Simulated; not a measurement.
# RbSi: one candidate of a structure search

Where does this trial cell of RbSi go when cell and atoms are let free?

Method: DFT PBE, scalar-relativistic, plane waves, PAW.

## (1) Starting point

It takes space group P4/mmm (No. 123, tetragonal). The conventional cell has a = 4.905 Å, b = 4.905 Å, c = 9.235 Å, α = 90.00°, β = 90.00°, γ = 90.00°. Rb (site symmetry 4/mmm) is surrounded by 4 Rb at 3.47 Å. Around Rb (site symmetry 4/mmm) lie 2 Si at 2.15 Å. Rb (site symmetry 4/mmm) is surrounded by 2 Si at 2.46 Å. Around Si (site symmetry 4mm) lie 2 Rb at 2.15 to 2.46 Å. Si (site symmetry 4/mmm) is surrounded by 4 Rb at 3.47 Å.

As a file:

```xyz
6
Lattice="4.9053 0.0000 0.0000 0.0000 4.9053 0.0000 0.0000 0.0000 9.2351" Properties=species:S:1:pos:R:3 pbc="T T T"
Rb    0.0000    0.0000    4.6176
Rb    2.4526    2.4526    0.0000
Rb    2.4526    2.4526    4.6176
Si    2.4526    2.4526    7.0811
Si    2.4526    2.4526    2.1540
Si    0.0000    0.0000    0.0000
```

Recipe of the guess: random cell by space group and Wyckoff sites (P4/mmm, No. 123). Its size is a rough estimate.

## (2) Probe: one point on a coarse mesh

input.yaml reads:

```yaml
crystal:
  lattice:
    - [4.90527706, 0.0, 0.0]
    - [0.0, 4.90527706, 0.0]
    - [0.0, 0.0, 9.2351081]
  atoms:
    - { symbol: Rb, position: [0.0, 0.0, 0.5] }
    - { symbol: Rb, position: [0.5, 0.5, 0.0] }
    - { symbol: Rb, position: [0.5, 0.5, 0.5] }
    - { symbol: Si, position: [0.5, 0.5, 0.76676373] }
    - { symbol: Si, position: [0.5, 0.5, 0.23323627] }
    - { symbol: Si, position: [0.0, 0.0, 0.0] }
basis:
  ecutwfc: 420
kpoints:
  mp_grid: { grid: [4, 4, 2] }
hamiltonian:
  xc: pbe
scf:
  occupations: { method: gaussian, width: 0.1 }
  lower_state_search: "off"
output:
  forces: true
  stress: true
  eigenvalues: true
```

Started as:

```sh
> dft run input.yaml --threads 1 --pin off --max-ram 2560MiB --backend cpu --events-out ev --progress --plain --runs-dir out
```

Log (excerpt; [...] marks lines left out):

```text
Warning: RAYON_NUM_THREADS=1 ignored (pool sized by the plan → 1); use --threads N
[...]
Pseudopotentials: kind: paw
Pseudopotential: Rb, paw, valence charge 9, recommended cutoff 420 eV (normal), Rb.paw
Pseudopotential: Si, paw, valence charge 4, recommended cutoff 420 eV (normal), Si.paw
Functional definition: PBE
[...]
Crystal: 6 atoms, lattice volume = 222.213 Å³
Basis set: ecut = 420 eV, 4331 PW (Γ), exchange–correlation on 72×72×128 points (8 copies of the dense FFT grid, shifted against one another)
Bands: 26, of which v1, the nominal top of the filled ones, is band 20 counted from 1 (19 counted from 0)
Symmetry: 16 space group operations
Space group: P4/mmm (ITA 123), of the structure as read, at distance tolerance 6.1e-5 Å
k-points: 12 of 32
[...]
SCF iter   1: F=—  HF=-11694.487513 eV  |F-HF|=—  |Δ(HF+E_count)|=         —  Δρ=1.08e-2  dr2=6.35e-1  ethr=1.77e-3  ⟨swp⟩=8.8  Hψ=1945  notcnv=0
[...]
SCF iter   9: F=-11694.368844 eV  HF=-11694.368844 eV  |F-HF|=1.92e-8  |Δ(HF+E_count)|=   1.78e-7  Δρ=2.97e-6  dr2=3.69e-8  ethr=2.56e-10  ⟨swp⟩=11.4  Hψ=1605  notcnv=0
[...]
SCF converged after 9 iterations
Free energy (F): -11694.368844 eV
[...]
E sigma→0 (E₀):  -11694.346840 eV
Entropy (-TS):   -0.044009 eV (-7.335 meV/atom)
Fermi energy:    4.191785 eV
[...]
--- Forces (eV/Å), atoms counted from 1 ---
  atom   1  Rb     0.00000000     0.00000000     0.00000000
  atom   2  Rb    -0.00000000     0.00000000     0.00000000
  atom   3  Rb     0.00000000     0.00000000     0.00000000
  atom   4  Si     0.00000000     0.00000000    -3.37547020
  atom   5  Si     0.00000000     0.00000000     3.37547020
  atom   6  Si     0.00000000     0.00000000     0.00000000
[...]
--- Stress (GPa, compression-positive) ---
        0.408788       0.000000       0.000000
        0.000000       0.408788       0.000000
        0.000000       0.000000      28.212475
  P = ⅓ Tr σ = 9.6767 GPa (96.767 kbar)
--- Band table (eV; the first three rows and the last of 12) ---
  k-point 0: bands = ["-24.9021", "-24.5652", "-23.9125", "-10.4728", "-9.6214", "-9.4072", "-9.4072", "-8.6833", "-8.3630", "-8.3630", "-7.6331", "-7.6331", "-2.9246", "-2.0552", "0.1820", "3.4264", "3.6248", "3.6248", "4.3450", "4.4516", "4.4516", "4.5449", "4.7830", "5.6872", "5.6872", "6.8208"]
[...]
```

It took 2.4 s on 1 thread of Intel Xeon 6975P-C (Granite Rapids), shared host; peak memory 0.44 GiB.

From the probe: pressure 9.7 GPa, largest force 3.38 eV/Å, gap on this mesh none (metal). A guess like this is first relaxed loosely on the coarse mesh.

## (3) Coarse relaxation

Changes to input.yaml since step 2:

```diff
@@ -25 +25,6 @@
   eigenvalues: true
+relax:
+  adjacent_minimum: "off"
+  f_tol: 0.04
+  max_steps: 70
+  cell: { stress_tol: 0.4 }
```

Started as:

```sh
> dft run input.yaml --threads 1 --pin off --max-ram 2560MiB --backend cpu --events-out ev --progress --plain --runs-dir out
```

Log:

```text
Warning: RAYON_NUM_THREADS=1 ignored (pool sized by the plan → 1); use --threads N
Engine: dft, x86_64-unknown-linux-gnu
Pseudopotentials: kind: paw
Pseudopotential: Rb, paw, valence charge 9, recommended cutoff 420 eV (normal), Rb.paw
Pseudopotential: Si, paw, valence charge 4, recommended cutoff 420 eV (normal), Si.paw
Functional definition: PBE
  parameter kappa = 0.804
  parameter beta = 0.06672455060314922
  exchange = pbe_x(kappa = kappa, mu = beta*pi^2/3)
  correlation = pbe_c(beta = beta)
Crystal: 6 atoms, lattice volume = 222.213 Å³
Basis set: ecut = 420 eV, 4331 PW (Γ), exchange–correlation on 72×72×128 points (8 copies of the dense FFT grid, shifted against one another)
Bands: 26, of which v1, the nominal top of the filled ones, is band 20 counted from 1 (19 counted from 0)
Symmetry: 16 space group operations
Space group: P4/mmm (ITA 123), of the structure as read, at distance tolerance 6.1e-5 Å
k-points: 12 of 32
Non-local potential: Rb, projectors of the file, l = 0: 3, l = 1: 2, l = 2: 2
Non-local potential: Si, projectors of the file, l = 0: 2, l = 1: 2, l = 2: 2
PAW form: soft (Blöchl's): semilocal exchange-correlation on the pseudo side does not see the compensation charge
PAW one-centre angular grid: Rb, 110 points (default); XC on 64 Gauss nodes
PAW one-centre angular grid: Si, 110 points (default); XC on 64 Gauss nodes
Initial density: superposition of atomic densities (neutral atoms: chi_scale 0, normalization atom), corrected by the library's trained network
Initial wavefunctions: pseudopotential atomic-orbital guess
Functional: x = pbe(κ = 0.804, μ = 0.2195149727645171), c = pbe(β = 0.06672455060314922)
SCF iter   1: F=—  HF=-11694.487513 eV  |F-HF|=—  |Δ(HF+E_count)|=         —  Δρ=1.08e-2  dr2=6.35e-1  ethr=1.77e-3  ⟨swp⟩=8.8  Hψ=1945  notcnv=0
preconditioner: auto → Kerker (q_TF=auto, 2.041 Å⁻¹)  [metal: Δε(μ)=0.031 eV  Ē_g=4.138 eV  σ=0.100 eV  W_gap=0.17  n_scr=38 (ndim 8)  ℏωp=9.6 eV  f_vac=0.009  D(μ)=6.55/eV (n_scr^D=46)]
SCF iter   2: F=—  HF=-11694.387199 eV  |F-HF|=—  |Δ(HF+E_count)|=   1.00e-1  Δρ=5.71e-3  dr2=1.78e-1  ethr=1.63e-3  ⟨swp⟩=1.8  Hψ=421  notcnv=0  defer=9
SCF iter   3: F=—  HF=-11694.366435 eV  |F-HF|=—  |Δ(HF+E_count)|=   2.08e-2  Δρ=1.68e-3  dr2=2.13e-2  ethr=4.58e-4  ⟨swp⟩=3.2  Hψ=587  notcnv=0  defer=10
SCF iter   4: F=—  HF=-11694.367861 eV  |F-HF|=—  |Δ(HF+E_count)|=   1.43e-3  Δρ=7.79e-4  dr2=5.52e-3  ethr=5.45e-5  ⟨swp⟩=1.2  Hψ=304  notcnv=0  defer=10
SCF iter   5: F=—  HF=-11694.368759 eV  |F-HF|=—  |Δ(HF+E_count)|=   8.99e-4  Δρ=2.41e-4  dr2=6.49e-4  ethr=1.42e-5  ⟨swp⟩=2.4  Hψ=425  notcnv=0  defer=10
SCF iter   6: F=—  HF=-11694.368753 eV  |F-HF|=—  |Δ(HF+E_count)|=   6.74e-6  Δρ=8.09e-5  dr2=4.95e-5  ethr=1.66e-6  ⟨swp⟩=2.1  Hψ=373  notcnv=0  defer=10
SCF iter   7: F=—  HF=-11694.368843 eV  |F-HF|=—  |Δ(HF+E_count)|=   9.00e-5  Δρ=3.04e-5  dr2=5.72e-6  ethr=1.27e-7  ⟨swp⟩=2.4  Hψ=445  notcnv=0  defer=10
SCF iter   8: F=—  HF=-11694.368844 eV  |F-HF|=—  |Δ(HF+E_count)|=   1.36e-6  Δρ=8.33e-6  dr2=4.22e-7  ethr=1.47e-8  ⟨swp⟩=2.2  Hψ=416  notcnv=0  defer=10
SCF iter   9: F=-11694.368844 eV  HF=-11694.368844 eV  |F-HF|=1.92e-8  |Δ(HF+E_count)|=   1.78e-7  Δρ=2.97e-6  dr2=3.69e-8  ethr=2.56e-10  ⟨swp⟩=11.4  Hψ=1605  notcnv=0
SCF 1 converged in 9 iterations: F = -11694.368844 eV  dr2 = 3.69e-8
relax step   1: F+E_penalty+E_count = -11694.36884415 eV  Δ(F+E_penalty+E_count) = +0.000e0 eV  max|allowed force component| = 3.375e0 eV/Å  Δτ_max = 0.0000 Å  P = +9.677 GPa  Ω = 222.213 Å³  (9 SCF iters, dr2 threshold 1.00e-7 eV, accepted)
Crystal: 6 atoms, lattice volume = 233.290 Å³
Basis set: ecut = 420 eV, 4533 PW (Γ), exchange–correlation on 72×72×128 points (8 copies of the dense FFT grid, shifted against one another)
Initial density: handed on by an earlier stage of this run
Initial wavefunctions: those handed on with the density
iter 1 solved again at ethr=1.92e-3 eV; its pass at ethr=3.10e-3 eV (dr2=7.49e-1 eV) is discarded
SCF iter   1: F=—  HF=-11696.364004 eV  |F-HF|=—  |Δ(HF+E_count)|=         —  Δρ=8.85e-3  dr2=7.51e-1  ethr=1.92e-3  ⟨swp⟩=1.0  Hψ=2003  notcnv=0
preconditioner: auto → Kerker (q_TF=auto, 2.025 Å⁻¹)  [metal: Δε(μ)=0.037 eV  Ē_g=3.958 eV  σ=0.100 eV  W_gap=0.21  n_scr=38 (ndim 8)  ℏωp=9.4 eV  f_vac=0.000  D(μ)=9.02/eV (n_scr^D=68)]
SCF iter   2: F=—  HF=-11696.287025 eV  |F-HF|=—  |Δ(HF+E_count)|=   7.70e-2  Δρ=4.85e-3  dr2=2.11e-1  ethr=1.92e-3  ⟨swp⟩=1.0  Hψ=312  notcnv=0
SCF iter   3: F=—  HF=-11696.249524 eV  |F-HF|=—  |Δ(HF+E_count)|=   3.75e-2  Δρ=1.12e-3  dr2=1.03e-2  ethr=5.41e-4  ⟨swp⟩=2.4  Hψ=425  notcnv=0
SCF iter   4: F=—  HF=-11696.248705 eV  |F-HF|=—  |Δ(HF+E_count)|=   8.19e-4  Δρ=3.26e-4  dr2=2.44e-3  ethr=2.64e-5  ⟨swp⟩=2.2  Hψ=484  notcnv=0
SCF iter   5: F=—  HF=-11696.248488 eV  |F-HF|=—  |Δ(HF+E_count)|=   2.18e-4  Δρ=1.47e-4  dr2=3.88e-4  ethr=6.26e-6  ⟨swp⟩=1.7  Hψ=319  notcnv=0
SCF iter   6: F=—  HF=-11696.248580 eV  |F-HF|=—  |Δ(HF+E_count)|=   9.22e-5  Δρ=4.32e-5  dr2=1.38e-5  ethr=9.96e-7  ⟨swp⟩=1.6  Hψ=313  notcnv=0
SCF iter   7: F=—  HF=-11696.248581 eV  |F-HF|=—  |Δ(HF+E_count)|=   9.04e-7  Δρ=1.50e-5  dr2=1.88e-6  ethr=3.55e-8  ⟨swp⟩=2.1  Hψ=413  notcnv=0
SCF iter   8: F=-11696.248581 eV  HF=-11696.248581 eV  |F-HF|=1.63e-8  |Δ(HF+E_count)|=   3.78e-7  Δρ=3.94e-6  dr2=1.09e-7  ethr=1.54e-9  ⟨swp⟩=9.0  Hψ=1488  notcnv=0
SCF 2 converged in 8 iterations: F = -11696.248581 eV  dr2 = 1.09e-7
relax step   2: F+E_penalty+E_count = -11696.24858106 eV  Δ(F+E_penalty+E_count) = -1.880e0 eV  max|allowed force component| = 1.767e0 eV/Å  Δτ_max = 0.0565 Å  P = +6.296 GPa  Ω = 233.290 Å³  energy of the carried Pulay correction = -4.294e-4 eV  (8 SCF iters, dr2 threshold 6.00e-7 eV, accepted)
Crystal: 6 atoms, lattice volume = 244.824 Å³
Basis set: ecut = 420 eV, 4781 PW (Γ), exchange–correlation on 72×72×128 points (8 copies of the dense FFT grid, shifted against one another)
iter 1 solved again at ethr=2.03e-3 eV; its pass at ethr=3.10e-3 eV (dr2=7.91e-1 eV) is discarded
SCF iter   1: F=—  HF=-11697.457370 eV  |F-HF|=—  |Δ(HF+E_count)|=         —  Δρ=8.08e-3  dr2=7.94e-1  ethr=2.03e-3  ⟨swp⟩=1.1  Hψ=1832  notcnv=0
preconditioner: auto → Kerker (q_TF=auto, 2.009 Å⁻¹)  [metal: Δε(μ)=0.019 eV  Ē_g=3.920 eV  σ=0.100 eV  W_gap=0.11  n_scr=38 (ndim 8)  ℏωp=9.2 eV  f_vac=0.000  D(μ)=10.73/eV (n_scr^D=84)]
SCF iter   2: F=—  HF=-11697.395987 eV  |F-HF|=—  |Δ(HF+E_count)|=   6.14e-2  Δρ=4.08e-3  dr2=1.67e-1  ethr=2.03e-3  ⟨swp⟩=1.0  Hψ=312  notcnv=0
SCF iter   3: F=—  HF=-11697.372921 eV  |F-HF|=—  |Δ(HF+E_count)|=   2.31e-2  Δρ=9.82e-4  dr2=7.01e-3  ethr=4.27e-4  ⟨swp⟩=2.1  Hψ=358  notcnv=0
SCF iter   4: F=—  HF=-11697.372960 eV  |F-HF|=—  |Δ(HF+E_count)|=   3.96e-5  Δρ=2.58e-4  dr2=1.18e-3  ethr=1.80e-5  ⟨swp⟩=2.2  Hψ=450  notcnv=0
SCF iter   5: F=—  HF=-11697.372940 eV  |F-HF|=—  |Δ(HF+E_count)|=   1.99e-5  Δρ=8.25e-5  dr2=1.49e-4  ethr=3.02e-6  ⟨swp⟩=1.3  Hψ=323  notcnv=0
SCF iter   6: F=—  HF=-11697.373021 eV  |F-HF|=—  |Δ(HF+E_count)|=   8.05e-5  Δρ=2.60e-5  dr2=4.62e-6  ethr=3.81e-7  ⟨swp⟩=1.7  Hψ=323  notcnv=0
SCF iter   7: F=—  HF=-11697.373022 eV  |F-HF|=—  |Δ(HF+E_count)|=   9.01e-7  Δρ=9.52e-6  dr2=7.17e-7  ethr=1.54e-9  ⟨swp⟩=8.9  Hψ=1646  notcnv=0
SCF iter   8: F=-11697.373022 eV  HF=-11697.373022 eV  |F-HF|=1.17e-8  |Δ(HF+E_count)|=   1.96e-7  Δρ=2.39e-6  dr2=4.67e-8  ethr=1.54e-9  ⟨swp⟩=4.1  Hψ=1038  notcnv=0
SCF 3 converged in 8 iterations: F = -11697.373022 eV  dr2 = 4.67e-8
relax step   3: F+E_penalty+E_count = -11697.37302190 eV  Δ(F+E_penalty+E_count) = -1.124e0 eV  max|allowed force component| = 6.525e-1 eV/Å  Δτ_max = 0.0556 Å  P = +4.036 GPa  Ω = 244.824 Å³  energy of the carried Pulay correction = -8.548e-4 eV  (8 SCF iters, dr2 threshold 6.00e-7 eV, accepted)
[... from here on, the SCF cycles and remarks between the steps are left out ...]
relax step   4: F+E_penalty+E_count = -11698.05417436 eV  Δ(F+E_penalty+E_count) = -6.812e-1 eV  max|allowed force component| = 5.496e-1 eV/Å  Δτ_max = 0.0001 Å  P = +2.507 GPa  Ω = 267.415 Å³  energy of the carried Pulay correction = -1.631e-3 eV  (8 SCF iters, dr2 threshold 6.00e-7 eV, accepted)
relax step   5: F+E_penalty+E_count = -11698.55612015 eV  Δ(F+E_penalty+E_count) = -5.019e-1 eV  max|allowed force component| = 2.799e-1 eV/Å  Δτ_max = 0.0243 Å  P = +1.724 GPa  Ω = 280.561 Å³  energy of the carried Pulay correction = -2.050e-3 eV  (7 SCF iters, dr2 threshold 6.00e-7 eV, accepted)
relax step   6: F+E_penalty+E_count = -11698.89482982 eV  Δ(F+E_penalty+E_count) = -3.387e-1 eV  max|allowed force component| = 2.337e-1 eV/Å  Δτ_max = 0.0072 Å  P = +1.105 GPa  Ω = 289.815 Å³  energy of the carried Pulay correction = -2.333e-3 eV  (7 SCF iters, dr2 threshold 6.00e-7 eV, accepted)
relax step   7: F+E_penalty+E_count = -11699.09524711 eV  Δ(F+E_penalty+E_count) = -2.004e-1 eV  max|allowed force component| = 1.579e-1 eV/Å  Δτ_max = 0.0245 Å  P = +0.644 GPa  Ω = 300.224 Å³  energy of the carried Pulay correction = -2.639e-3 eV  (7 SCF iters, dr2 threshold 6.00e-7 eV, accepted)
relax step   8: F+E_penalty+E_count = -11699.17490184 eV  Δ(F+E_penalty+E_count) = -7.965e-2 eV  max|allowed force component| = 2.654e-2 eV/Å  Δτ_max = 0.0505 Å  P = +0.165 GPa  Ω = 312.600 Å³  energy of the carried Pulay correction = -2.988e-3 eV  (7 SCF iters, dr2 threshold 6.00e-7 eV, accepted)
relax step   9: F+E_penalty+E_count = -11699.21272961 eV  Δ(F+E_penalty+E_count) = -3.783e-2 eV  max|allowed force component| = 2.737e-2 eV/Å  Δτ_max = 0.0000 Å  P = +0.258 GPa  Ω = 312.600 Å³  stress off target by 4.30e-1 GPa  SCF on the basis re-selected at this cell (its energy is not comparable with the rows above)  (6 SCF iters)
relax step  10: F+E_penalty+E_count = -11699.22134407 eV  Δ(F+E_penalty+E_count) = -8.614e-3 eV  max|allowed force component| = 2.148e-2 eV/Å  Δτ_max = 0.0083 Å  P = +0.065 GPa  Ω = 320.939 Å³  energy of the carried Pulay correction = -1.903e-4 eV  (6 SCF iters, dr2 threshold 4.62e-7 eV, accepted)
iter 1 solved again at ethr=1.37e-7 eV; its pass at ethr=3.10e-3 eV (dr2=5.36e-5 eV) is discarded
SCF iter   1: F=—  HF=-11699.221445 eV  |F-HF|=—  |Δ(HF+E_count)|=         —  Δρ=7.00e-6  dr2=9.91e-8  ethr=1.37e-7  ⟨swp⟩=4.5  Hψ=2919  notcnv=0
preconditioner: auto → Resta (q_TF=auto, 1.920 Å⁻¹)  ε∞=5.9  [insulator: Δε(μ)=0.124 eV  Ē_g=3.630 eV  σ=0.100 eV  W_gap=0.62  n_scr=38 (ndim 8)  ℏωp=8.0 eV  f_vac=0.006  D(μ)=7.96/eV (n_scr^D=56)  ε∞_Penn≈5.9]
SCF iter   2: F=—  HF=-11699.221531 eV  |F-HF|=—  |Δ(HF+E_count)|=   8.63e-5  Δρ=3.77e-6  dr2=2.83e-8  ethr=2.54e-10  ⟨swp⟩=2.3  Hψ=570  notcnv=0
SCF iter   3: F=—  HF=-11699.221532 eV  |F-HF|=—  |Δ(HF+E_count)|=   5.75e-7  Δρ=8.28e-7  dr2=8.03e-9  ethr=7.25e-11  ⟨swp⟩=2.0  Hψ=405  notcnv=0
SCF iter   4: F=—  HF=-11699.221532 eV  |F-HF|=—  |Δ(HF+E_count)|=   7.93e-9  Δρ=4.26e-7  dr2=6.46e-9  ethr=2.06e-11  ⟨swp⟩=2.0  Hψ=402  notcnv=0
iter 5 did not close the SCF: its close was put off for the readings that it lacked (scf_convergence_deferred on its scf_iter line)
SCF iter   5: F=-11699.221532 eV  HF=-11699.221532 eV  |F-HF|=5.77e-10  |Δ(HF+E_count)|=  2.06e-10  Δρ=2.99e-7  dr2=1.10e-9  ethr=1.66e-11  ⟨swp⟩=1.8  Hψ=327  notcnv=0
SCF iter   6: F=-11699.221532 eV  HF=-11699.221532 eV  |F-HF|=1.64e-11  |Δ(HF+E_count)|=   1.31e-9  Δρ=9.83e-8  dr2=1.75e-10  ethr=2.83e-12  ⟨swp⟩=3.7  Hψ=1049  notcnv=0
SCF 11 converged in 6 iterations: F = -11699.221532 eV  dr2 = 1.75e-10
relax step  11: F+E_penalty+E_count = -11699.22153186 eV  Δ(F+E_penalty+E_count) = -1.878e-4 eV  max|allowed force component| = 2.147e-2 eV/Å  Δτ_max = 0.0000 Å  P = +0.065 GPa  Ω = 320.939 Å³  stress off target by 7.96e-2 GPa  SCF on the basis re-selected at this cell (its energy is not comparable with the rows above)  (6 SCF iters)
basis re-selected at this cell: Δ(F+E_penalty+E_count) = -1.878e-4 eV, ΔP = +0.000 GPa vs the last step (what re-selecting the basis moved, of the pressure what is left beyond the Pulay correction that the steps carried, after the strain that the cell walked since its last selection, with what the two solves' SCF thresholds leave and, on support functions, any second-order correction that the steps lacked; it is no measure of the basis error at this ecutwfc). This SCF's stress stands 7.96e-2 GPa from its target on what of the cell is left free (relax.cell.stress_tol is 4.00e-1 GPa) and its largest allowed force component is 2.15e-2 eV/Å (relax.f_tol is 4.00e-2 eV/Å): within both
SCF converged after 6 iterations
Free energy (F): -11699.221532 eV
Harris-Foulkes:  -11699.221532 eV  (|F-HF|=1.64e-11)
Internal energy: -11699.181712 eV  (E = F + TS)
E sigma→0 (E₀):  -11699.201622 eV
Entropy (-TS):   -0.039819 eV (-6.637 meV/atom)
Fermi energy:    1.817678 eV
--- Per-component energies (eV) ---
  E_band       = -362.050770
  E_kinetic    = 679.612426
  E_local      = -2412.178514  (includes V_loc(G=0)·N_el)
  E_nonlocal   = 599.608558
  E_hartree    = 710.253909
  E_xc         = -545.462927
  E_vxc        = -534.544334  (∫ρ·V_xc dr)
  E_paw        = -9389.063114  (= ΣΔE_a)
  E_vpaw       = -115.056907  (= ΣTr[D̂ρ^β])
  E_aug_tail   = 0.000022  (compensation charges beyond the density's cutoff)
  E_ewald      = -1341.952073
  E_smearing   = -0.039819  (= −TS)
  E_closure    = 0.000000  (closes the sum)
  Σ components = -11699.221532   (vs F -11699.221532, Δ=0.00e0)
--- Forces (eV/Å), atoms counted from 1 ---
  atom   1  Rb    -0.00000000    -0.00000000     0.00000000
  atom   2  Rb     0.00000000     0.00000000     0.00000000
  atom   3  Rb     0.00000000     0.00000000     0.00000000
  atom   4  Si     0.00000000     0.00000000    -0.02147494
  atom   5  Si    -0.00000000     0.00000000     0.02147494
  atom   6  Si    -0.00000000    -0.00000000     0.00000000
  max |Σ_I F_I| component: 1.87e-29 eV/Å
--- Stress (GPa, compression-positive) ---
        0.079619      -0.000000       0.000000
       -0.000000       0.079619       0.000000
        0.000000       0.000000       0.034608
  P = ⅓ Tr σ = 0.0646 GPa (0.646 kbar)
--- Band table (eV; the first three rows and the last of 12) ---
  k-point 0: bands = ["-27.3541", "-26.6699", "-24.9353", "-11.7094", "-11.7094", "-11.2951", "-10.7718", "-10.7026", "-10.7026", "-9.2152", "-9.0653", "-9.0653", "-5.0150", "-4.6240", "-4.3395", "0.4950", "1.5915", "2.0252", "2.1918", "2.1918", "2.2707", "2.2707", "2.5499", "2.5578", "2.7302", "2.7302"]
  k-point 1: bands = ["-27.3541", "-26.6699", "-24.9353", "-11.7094", "-11.7094", "-11.2951", "-10.7715", "-10.7026", "-10.7026", "-9.2165", "-9.0653", "-9.0653", "-4.9670", "-4.6213", "-4.4059", "0.6497", "1.6748", "1.7039", "2.1182", "2.1182", "2.4891", "2.4891", "2.5503", "2.5614", "2.5614", "2.6427"]
  k-point 2: bands = ["-27.3477", "-26.6760", "-24.9345", "-11.6480", "-11.6264", "-11.2749", "-10.8339", "-10.8070", "-10.7890", "-9.2111", "-9.1201", "-9.0592", "-4.8525", "-4.5783", "-4.2845", "0.6917", "1.2947", "1.5948", "1.6614", "1.9801", "2.0839", "2.3658", "2.6501", "2.6725", "2.6791", "3.1545"]
  k-point 11: bands = ["-27.3395", "-26.6803", "-24.9321", "-11.8588", "-11.8588", "-11.2473", "-10.7997", "-10.6265", "-10.6265", "-9.2009", "-9.1265", "-9.1265", "-4.6938", "-4.3840", "-4.2756", "1.1260", "1.1260", "1.5108", "1.5108", "1.7136", "1.8751", "1.8751", "2.0221", "2.1013", "3.6181", "4.3301"]
--- Relaxed structure (9 steps of the walk, 9 accepted, 2 SCFs on fresh bases) ---
  F+E_penalty+E_count = -11699.22153186 eV   max|allowed force component| = 2.147e-2 eV/Å   (the final SCF, on the basis selected at the relaxed cell)
  cell:  # Å, volume = 320.9391 Å³
    - [5.053102155869319, -3.119447404441188e-34, 0.0]
    - [-3.119447404441188e-34, 5.053102155869319, 0.0]
    - [0.0, 0.0, 12.569165607538984]
  atoms:
    - { symbol: Rb, position: [-5.999866762697747e-34, 7.987957570618779e-38, 0.5] }
    - { symbol: Rb, position: [0.5, 0.5, 1.252267222857815e-19] }
    - { symbol: Rb, position: [0.5, 0.5, 0.5] }
    - { symbol: Si, position: [0.5, 0.5, 0.7439815599140129] }
    - { symbol: Si, position: [0.5, 0.5, 0.25601844008598706] }
    - { symbol: Si, position: [4.283941645122846e-35, 9.972166231160472e-36, 1.252267222857815e-19] }
```

Run time: 29 s. Hardware: 1 thread of Intel Xeon 6975P-C (Granite Rapids), shared host; peak memory 0.51 GiB.

The steps of the relaxation:

| step | energy from step 1 (eV/cell) | largest force component (eV/Å) | pressure (GPa) | volume (Å³) |
| --- | --- | --- | --- | --- |
| 1 | 0.0000 | 3.3755 | 9.68 | 222.21 |
| 2 | -1.8797 | 1.7669 | 6.30 | 233.29 |
| 3 | -3.0042 | 0.6525 | 4.04 | 244.82 |
| 4 | -3.6853 | 0.5496 | 2.51 | 267.42 |
| 5 | -4.1873 | 0.2799 | 1.72 | 280.56 |
| 6 | -4.5260 | 0.2337 | 1.10 | 289.81 |
| 7 | -4.7264 | 0.1579 | 0.64 | 300.22 |
| 8 | -4.8061 | 0.0265 | 0.16 | 312.60 |
| 9 | -4.8439 | 0.0274 | 0.26 | 312.60 |
| 10 | -4.8525 | 0.0215 | 0.06 | 320.94 |
| 11 | -4.8527 | 0.0215 | 0.06 | 320.94 |

Step 1 is the start. Steps 9, 11 each repeat the geometry before them on a plane-wave basis chosen anew, so the energy can jump there without any move.

|  | before | after | change |
| --- | --- | --- | --- |
| a (Å) | 4.905 | 5.053 | +3.0 % |
| b (Å) | 4.905 | 5.053 | +3.0 % |
| c (Å) | 9.235 | 12.569 | +36.1 % |
| volume (Å³/atom) | 37.04 | 53.49 | +44.4 % |
| shortest distance (Å) | 2.154 | 3.067 | +42.4 % |
| space group (0.01 Å) | P4/mmm | P4/mmm | same |

Forces and stress were held to the start's 16 operations: a distortion of lower symmetry was not tested.

(Continued in part 2 of 2.)
